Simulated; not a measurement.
# Sn2S3: the cost of one run

Computed with an electronic-structure code (DFT, PBE, plane-wave PAW, default files, scalar-relativistic, frozen cores, unless a step's input says otherwise).

### Step 1. The starting structure

It takes space group Pnma (No. 62, orthorhombic). The conventional cell has a = 8.864 Å, b = 3.747 Å, c = 14.020 Å, α = 90.00°, β = 90.00°, γ = 90.00°. Sn (site symmetry m) has 6 S at 2.50 to 2.61 Å as nearest neighbours. Around Sn (site symmetry m) lie 3 S at 2.64 to 2.74 Å. Around S (site symmetry m) lie 3 Sn at 2.50 to 2.64 Å. S (site symmetry m) has 3 Sn at 2.55 to 2.61 Å as nearest neighbours. S (site symmetry m) has 3 Sn at 2.54 to 2.74 Å as nearest neighbours.

Structure file:

```cif
data_structure
_symmetry_space_group_name_H-M 'Pnma'
_symmetry_Int_Tables_number 62
_cell_length_a 8.8640
_cell_length_b 3.7470
_cell_length_c 14.0200
_cell_angle_alpha 90.000
_cell_angle_beta 90.000
_cell_angle_gamma 90.000
_cell_volume 465.65
loop_
_atom_site_label
_atom_site_type_symbol
_atom_site_symmetry_multiplicity
_atom_site_Wyckoff_symbol
_atom_site_fract_x
_atom_site_fract_y
_atom_site_fract_z
_atom_site_occupancy
Sn1 Sn 4 c 0.16560 0.25000 0.94820 1
Sn2 Sn 4 c 0.48520 0.75000 0.83040 1
S1 S 4 c 0.28610 0.25000 0.78720 1
S2 S 4 c 0.97890 0.75000 0.89440 1
S3 S 4 c 0.33940 0.75000 0.00280 1
```

The earlier run gave: gap on the mesh 0.75 eV, largest force 0.433 eV/Å, pressure 3.6 GPa.

Like atoms gathered into sites:

```tsv
site	atoms	first shell	V_zz (10²¹ V/m²)	η	C_Q (MHz)
Sn1	1, 2, 3, 4	6 S at 2.50–2.61 Å	-3.89	0.60	–
Sn5	5, 6, 7, 8	3 S at 2.64–2.74 Å; also 1 S at 3.15 Å	-12.15	0.68	–
S9	9, 10, 11, 12	3 Sn at 2.50–2.64 Å	5.34	0.22	-8.96 (³³S)
S13	13, 14, 15, 16	3 Sn at 2.55–2.61 Å; also 1 Sn at 3.15 Å	-4.48	0.50	7.52 (³³S)
S17	17, 18, 19, 20	3 Sn at 2.54–2.74 Å	5.40	0.97	-9.06 (³³S)
```

V_zz is the principal component of the electric field gradient with the largest magnitude, η = (V_xx − V_yy)/V_zz and C_Q = eQV_zz/h. Quadrupole moments are those of Pyykkö's year-2017 table. A dash under C_Q marks elements without a common quadrupolar isotope.

### Step 2. Z stretched by -3 %, ions relaxed

Input file input.yaml:

```yaml
crystal:
  lattice:
    - [8.864, 0.0, 0.0]
    - [0.0, 3.747, 0.0]
    - [0.0, 0.0, 13.5994]
  atoms:
    - { symbol: Sn, position: [0.1662908221, 0.25, 0.9477621338] }
    - { symbol: Sn, position: [0.8337091779, 0.75, 0.0522378662] }
    - { symbol: Sn, position: [0.6662908221, 0.25, 0.5522378662] }
    - { symbol: Sn, position: [0.3337091779, 0.75, 0.4477621338] }
    - { symbol: Sn, position: [0.4901686044, 0.75, 0.830349763] }
    - { symbol: Sn, position: [0.5098313956, 0.25, 0.169650237] }
    - { symbol: Sn, position: [0.9901686044, 0.75, 0.669650237] }
    - { symbol: Sn, position: [0.0098313956, 0.25, 0.330349763] }
    - { symbol: S, position: [0.2891290599, 0.25, 0.7856674068] }
    - { symbol: S, position: [0.7108709401, 0.75, 0.2143325932] }
    - { symbol: S, position: [0.7891290599, 0.25, 0.7143325932] }
    - { symbol: S, position: [0.2108709401, 0.75, 0.2856674068] }
    - { symbol: S, position: [0.9806048534, 0.75, 0.8918605533] }
    - { symbol: S, position: [0.0193951466, 0.25, 0.1081394467] }
    - { symbol: S, position: [0.4806048534, 0.75, 0.6081394467] }
    - { symbol: S, position: [0.5193951466, 0.25, 0.3918605533] }
    - { symbol: S, position: [0.34263705, 0.75, 0.0058856523] }
    - { symbol: S, position: [0.65736295, 0.25, 0.9941143477] }
    - { symbol: S, position: [0.84263705, 0.75, 0.4941143477] }
    - { symbol: S, position: [0.15736295, 0.25, 0.5058856523] }
kpoints:
  mp_grid: { grid: [4, 9, 3] }
scf:
  occupations: { method: fermi_dirac, width: 0.02 }
hamiltonian:
  xc: pbe
  pseudopotentials: { kind: paw, frozen_core: stored }
output:
  forces: true
  stress: true
  populations: true
  efg: { quadrupole_moments_barn: { Sn: -0.132, S: -0.0694 } }
relax:
  f_tol: 0.02
  max_steps: 60
```

On the command line:

```sh
$ dft run input.yaml --threads 4 --pin off --max-ram 8192MiB --backend cpu --events-out ev --progress --plain --runs-dir out
```

Q: Estimate wall time and peak memory on 4 threads of Intel Xeon Platinum 8488C (Sapphire Rapids), shared host.

About 93 s, with a peak of 2.2 GiB.
